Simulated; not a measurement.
**TiBr3 (ReO3 type): the equilibrium volume**

At what volume is TiBr3 (ReO3 type) free of pressure? This structure was made by substitution into a known type, so it needn't be the compound's stable form.

Computed with an electronic-structure code (DFT PBE, scalar-relativistic, plane waves, PAW, unless a step's input says otherwise).

3 further runs of the same task are left out: 3 that didn't finish. Runs told in other sessions of the task aren't counted.

### 1 The starting structure

It takes space group Pm-3m (No. 221, cubic). The conventional cell has a = 5.260 Å, b = 5.260 Å, c = 5.260 Å, α = 90.00°, β = 90.00°, γ = 90.00°. Ti (site symmetry m-3m) has 6 Br at 2.63 Å in its first shell of neighbours. Br (site symmetry 4/mmm) is surrounded by 2 Ti at 2.63 Å.

Coordinates:

```
Ti Br
1.0
     5.26000    0.00000    0.00000
     0.00000    5.26000    0.00000
     0.00000    0.00000    5.26000
Ti Br
1 3
Cartesian
  0.0000 0.0000 0.0000
  2.6300 0.0000 0.0000
  0.0000 0.0000 2.6300
  0.0000 2.6300 0.0000
```

The moments start at Ti 1.00 μB.

### 2 At the starting volume

File input.yaml:

```yaml
crystal:
  lattice:
    - [5.26, 0.0, 0.0]
    - [0.0, 5.26, 0.0]
    - [0.0, 0.0, 5.26]
  atoms:
    - { symbol: Ti, position: [0.0, 0.0, 0.0], spin: 1.0 }
    - { symbol: Br, position: [0.5, 0.0, 0.0] }
    - { symbol: Br, position: [0.0, 0.0, 0.5] }
    - { symbol: Br, position: [0.0, 0.5, 0.0] }
basis:
  ecutwfc: 420
  ecutrho_ratio: 4
kpoints:
  mp_grid: { grid: [6, 6, 6] }
hamiltonian:
  xc: pbe
scf:
  occupations: { method: gaussian, width: 0.05 }
output:
  forces: true
  stress: true
  eigenvalues: true
  populations: true
magnetization:
  spin_polarized: true
```

Command:

```sh
$ dft run input.yaml --threads 2 --pin off --max-ram 2662MiB --backend cpu --events-out ev --progress --plain --runs-dir out
```

What it wrote, shortened:

```text
Warning: RAYON_NUM_THREADS=2 ignored (pool sized by the plan → 2); use --threads N
[...]
Pseudopotentials: kind: paw
Pseudopotential: Ti, paw, valence charge 12, recommended cutoff 420 eV (normal), Ti.paw
Pseudopotential: Br, paw, valence charge 7, recommended cutoff 420 eV (normal), Br.paw
Functional definition: PBE
[...]
Crystal: 4 atoms, lattice volume = 145.532 Å³
Basis set: ecut = 420 eV, 2897 PW (Γ), exchange–correlation on 72×72×72 points (8 copies of the dense FFT grid, shifted against one another)
Bands: 21, of which v1, the nominal top of the filled ones, is band 17 counted from 1 (16 counted from 0)
Symmetry: 48 space group operations
Space group: Pm-3m (ITA 221), of the structure as read, at distance tolerance 5.3e-5 Å
Magnetic group: BNS 221.92 (UNI 1594), of the structure as read, at distance tolerance 5.3e-5 Å
k-points: 20 of 216
[...]
Starting moments: Σ|m| = 1 μB on 1 of 4 sites
[...]
SCF iter   1: F=—  HF=-10853.221240 eV  |F-HF|=—  |Δ(HF+E_count)|=         —  Δρ=1.04e-2 (↑1.04e-2 ↓6.80e-3)  dr2=4.72e-1  dr2_m=2.62e-2  M=0.999 μB ∫|m|=1.168 μB  β_m=0.30  ethr=1.42e-3  ⟨swp⟩=1.1  Hψ=11296  notcnv=0
[...]
spin=Collinear: Resta preconditioning applied to the charge; magnetization (m = ρ↑ − ρ↓) channel mixes plain (no charge-response kernel on spin).
[...]
SCF iter  10: F=-10853.260368 eV  HF=-10853.260368 eV  |F-HF|=1.10e-9  |Δ(HF+E_count)|=   1.20e-9  Δρ=4.28e-7 (↑4.28e-7 ↓2.57e-7)  dr2=1.20e-9  dr2_m=1.38e-11  M=1.000 μB ∫|m|=1.171 μB  ethr=2.29e-12  ⟨swp⟩=5.8  Hψ=3852  notcnv=0
[...]
SCF converged after 10 iterations
Magnetization: 1.0000 μB (17.0000 up, 16.0000 down)
Absolute magnetization: 1.1700 μB (∫|ρ↑−ρ↓|, with the PAW one-centre terms)
Spin contamination: 0.0200 ħ² per cell (⟨S²⟩ above its minimum at these occupations)
Per-site moments (μB) at R_I (Å): [(0.8853401464007532, 1.084875), (-0.023052122096710103, 1.084875), (-0.023052122096709766, 1.084875), (-0.02305212209670999, 1.084875)]
Free energy (F): -10853.260368 eV
[...]
E sigma→0 (E₀):  -10853.255475 eV
Entropy (-TS):   -0.009787 eV (-2.447 meV/atom)
Fermi energy:    2.531549 eV
[...]
--- Forces (eV/Å), atoms counted from 1 ---
  atom   1  Ti    -0.00000000     0.00000000    -0.00000000
  atom   2  Br     0.00000000    -0.00000000     0.00000000
  atom   3  Br     0.00000000     0.00000000    -0.00000000
  atom   4  Br     0.00000000    -0.00000000     0.00000000
[...]
--- Stress (GPa, compression-positive) ---
       -2.109263       0.000000      -0.000000
       -0.000000      -2.109263       0.000000
        0.000000       0.000000      -2.109263
  P = ⅓ Tr σ = -2.1093 GPa (-21.093 kbar)
--- Band table (eV; the first three rows and the last of 40) ---
  k-point 0 ↑: bands = ["-56.2237", "-32.4517", "-32.4517", "-32.4517", "-12.8847", "-12.2180", "-12.2180", "-1.9058", "-1.9058", "-1.9058", "0.3799", "0.3799", "0.3799", "0.6093", "0.6093", "0.6093", "1.7918", "1.7918", "1.7918", "2.6414", "2.6414", "5.4542", "6.8684", "9.5893", "9.5893"]
[...]
--- Löwdin populations: 4 sites ---
  site symbol       q [e]    m [muB]
     0     Ti     11.1787     1.1054
     1     Br      7.2369    -0.0398
     2     Br      7.2369    -0.0398
     3     Br      7.2369    -0.0398
  spilling = 0.003352 (of n_electrons = 33.000000)
```

Wall time 6.2 s (2 threads of Arm Neoverse V2, shared host); peak memory 0.45 GiB.

Read off: volume 36.383 Å³/atom, pressure -2.11 GPa, no gap, spin moments in the atoms' spheres Ti 0.89 μB.

### 3 Volume 35.871 Å³/atom

Changes to input.yaml since step 2:

```diff
@@ -2,7 +2,7 @@
   lattice:
-    - [5.26, 0.0, 0.0]
-    - [0.0, 5.26, 0.0]
-    - [0.0, 0.0, 5.26]
+    - [5.2352285852, 0.0, 0.0]
+    - [0.0, 5.2352285852, 0.0]
+    - [0.0, 0.0, 5.2352285852]
   atoms:
-    - { symbol: Ti, position: [0.0, 0.0, 0.0], spin: 1.0 }
+    - { symbol: Ti, position: [0.0, 0.0, 0.0], spin: 0.97 }
     - { symbol: Br, position: [0.5, 0.0, 0.0] }
```

Command:

```sh
$ dft run input.yaml --threads 2 --pin off --max-ram 2662MiB --backend cpu --events-out ev --progress --plain --runs-dir out
```

What it wrote, shortened:

```text
Warning: RAYON_NUM_THREADS=2 ignored (pool sized by the plan → 2); use --threads N
[...]
Pseudopotentials: kind: paw
Pseudopotential: Ti, paw, valence charge 12, recommended cutoff 420 eV (normal), Ti.paw
Pseudopotential: Br, paw, valence charge 7, recommended cutoff 420 eV (normal), Br.paw
Functional definition: PBE
[...]
Crystal: 4 atoms, lattice volume = 143.485 Å³
Basis set: ecut = 420 eV, 2801 PW (Γ), exchange–correlation on 72×72×72 points (8 copies of the dense FFT grid, shifted against one another)
Bands: 21, of which v1, the nominal top of the filled ones, is band 17 counted from 1 (16 counted from 0)
Symmetry: 48 space group operations
Space group: Pm-3m (ITA 221), of the structure as read, at distance tolerance 5.2e-5 Å
Magnetic group: BNS 221.92 (UNI 1594), of the structure as read, at distance tolerance 5.2e-5 Å
k-points: 20 of 216
[...]
Starting moments: Σ|m| = 0.97 μB on 1 of 4 sites
[...]
Free energy (F): -10853.284822 eV
[...]
E sigma→0 (E₀):  -10853.279939 eV
Entropy (-TS):   -0.009765 eV (-2.441 meV/atom)
Fermi energy:    2.686382 eV
[...]
--- Forces (eV/Å), atoms counted from 1 ---
  atom   1  Ti    -0.00000000     0.00000000     0.00000000
  atom   2  Br    -0.00000000    -0.00000000     0.00000000
  atom   3  Br     0.00000000     0.00000000     0.00000000
  atom   4  Br     0.00000000     0.00000000     0.00000000
[...]
--- Stress (GPa, compression-positive) ---
       -1.713472       0.000000       0.000000
        0.000000      -1.713472       0.000000
       -0.000000       0.000000      -1.713472
  P = ⅓ Tr σ = -1.7135 GPa (-17.135 kbar)
--- Band table (eV; the first three rows and the last of 40) ---
[... band rows left out ...]
[...]
--- Löwdin populations: 4 sites ---
  site symbol       q [e]    m [muB]
     0     Ti     11.1932     1.0993
     1     Br      7.2318    -0.0379
     2     Br      7.2318    -0.0379
     3     Br      7.2318    -0.0379
  spilling = 0.003377 (of n_electrons = 33.000000)
```

Run time: 6 s. Hardware: 2 threads of Arm Neoverse V2, shared host; peak memory 0.45 GiB.

In short: volume 35.871 Å³/atom, pressure -1.71 GPa, a metal on this mesh, spin moments in the atoms' spheres Ti 0.88 μB.

### 4 Volume 34.032 Å³/atom

Changes to input.yaml since step 3:

```diff
@@ -2,7 +2,7 @@
   lattice:
-    - [5.2352285852, 0.0, 0.0]
-    - [0.0, 5.2352285852, 0.0]
-    - [0.0, 0.0, 5.2352285852]
+    - [5.1441710904, 0.0, 0.0]
+    - [0.0, 5.1441710904, 0.0]
+    - [0.0, 0.0, 5.1441710904]
   atoms:
-    - { symbol: Ti, position: [0.0, 0.0, 0.0], spin: 0.97 }
+    - { symbol: Ti, position: [0.0, 0.0, 0.0], spin: 0.96 }
     - { symbol: Br, position: [0.5, 0.0, 0.0] }
```

Command:

```sh
$ dft run input.yaml --threads 2 --pin off --max-ram 2662MiB --backend cpu --events-out ev --progress --plain --runs-dir out
```

What it wrote, shortened:

```text
Warning: RAYON_NUM_THREADS=2 ignored (pool sized by the plan → 2); use --threads N
[...]
Pseudopotentials: kind: paw
Pseudopotential: Ti, paw, valence charge 12, recommended cutoff 420 eV (normal), Ti.paw
Pseudopotential: Br, paw, valence charge 7, recommended cutoff 420 eV (normal), Br.paw
Functional definition: PBE
[...]
Crystal: 4 atoms, lattice volume = 136.128 Å³
Basis set: ecut = 420 eV, 2601 PW (Γ), exchange–correlation on 72×72×72 points (8 copies of the dense FFT grid, shifted against one another)
Bands: 21, of which v1, the nominal top of the filled ones, is band 17 counted from 1 (16 counted from 0)
Symmetry: 48 space group operations
Space group: Pm-3m (ITA 221), of the structure as read, at distance tolerance 5.1e-5 Å
Magnetic group: BNS 221.92 (UNI 1594), of the structure as read, at distance tolerance 5.1e-5 Å
k-points: 20 of 216
[...]
Starting moments: Σ|m| = 0.96 μB on 1 of 4 sites
[...]
Free energy (F): -10853.325657 eV
[...]
E sigma→0 (E₀):  -10853.320808 eV
Entropy (-TS):   -0.009698 eV (-2.424 meV/atom)
Fermi energy:    3.277790 eV
[...]
--- Forces (eV/Å), atoms counted from 1 ---
  atom   1  Ti    -0.00000000     0.00000000     0.00000000
  atom   2  Br    -0.00000000    -0.00000000     0.00000000
  atom   3  Br     0.00000000    -0.00000000    -0.00000000
  atom   4  Br     0.00000000    -0.00000000    -0.00000000
[...]
--- Stress (GPa, compression-positive) ---
        0.022152      -0.000000      -0.000000
        0.000000       0.022152       0.000000
        0.000000       0.000000       0.022152
  P = ⅓ Tr σ = 0.0222 GPa (0.222 kbar)
--- Band table (eV; the first three rows and the last of 40) ---
[... band rows left out ...]
[...]
--- Löwdin populations: 4 sites ---
  site symbol       q [e]    m [muB]
     0     Ti     11.2493     1.0771
     1     Br      7.2119    -0.0312
     2     Br      7.2119    -0.0312
     3     Br      7.2119    -0.0312
  spilling = 0.003482 (of n_electrons = 33.000000)
```

Wall time 6.4 s (2 threads of Arm Neoverse V2, shared host); peak memory 0.44 GiB.

In short: volume 34.032 Å³/atom, pressure 0.02 GPa, metallic, spin moments in the atoms' spheres Ti 0.85 μB.

### 5 The volume search in one table

```csv
step,level,mesh,relaxed,volume (Å³/atom),pressure (GPa)
2,PBE,6×6×6,nothing,36.383,-2.11
3,PBE,6×6×6,nothing,35.871,-1.71
4,PBE,6×6×6,nothing,34.032,0.02
```

How the cell compares, before and after:

| cell as typed | before | after | change |
| --- | --- | --- | --- |
| a (Å) | 5.260 | 5.144 | -2.2 % |
| b (Å) | 5.260 | 5.144 | -2.2 % |
| c (Å) | 5.260 | 5.144 | -2.2 % |
| volume (Å³/atom) | 36.383 | 34.032 | -6.5 % |
| shortest distance (Å) | 2.630 | 2.572 | -2.2 % |
| space group | Pm-3m | Pm-3m | same |

### 6 Summary of results

| quantity | value |
| --- | --- |
| volume | 34.032 Å³/atom |
| pressure | 0.02 GPa |
| conventional cell | a = 5.144 Å, b = 5.144 Å, c = 5.144 Å, α = 90.00°, β = 90.00°, γ = 90.00° |
| gap on the mesh | none (metal) |
| spin moments in spheres | Ti 0.85 μB |

What this shows: From the first run shown, the volume went from 36.38 to 34.03 Å³/atom (-6.5 %) in 3 runs, where the pressure is zero within 0.02 GPa.
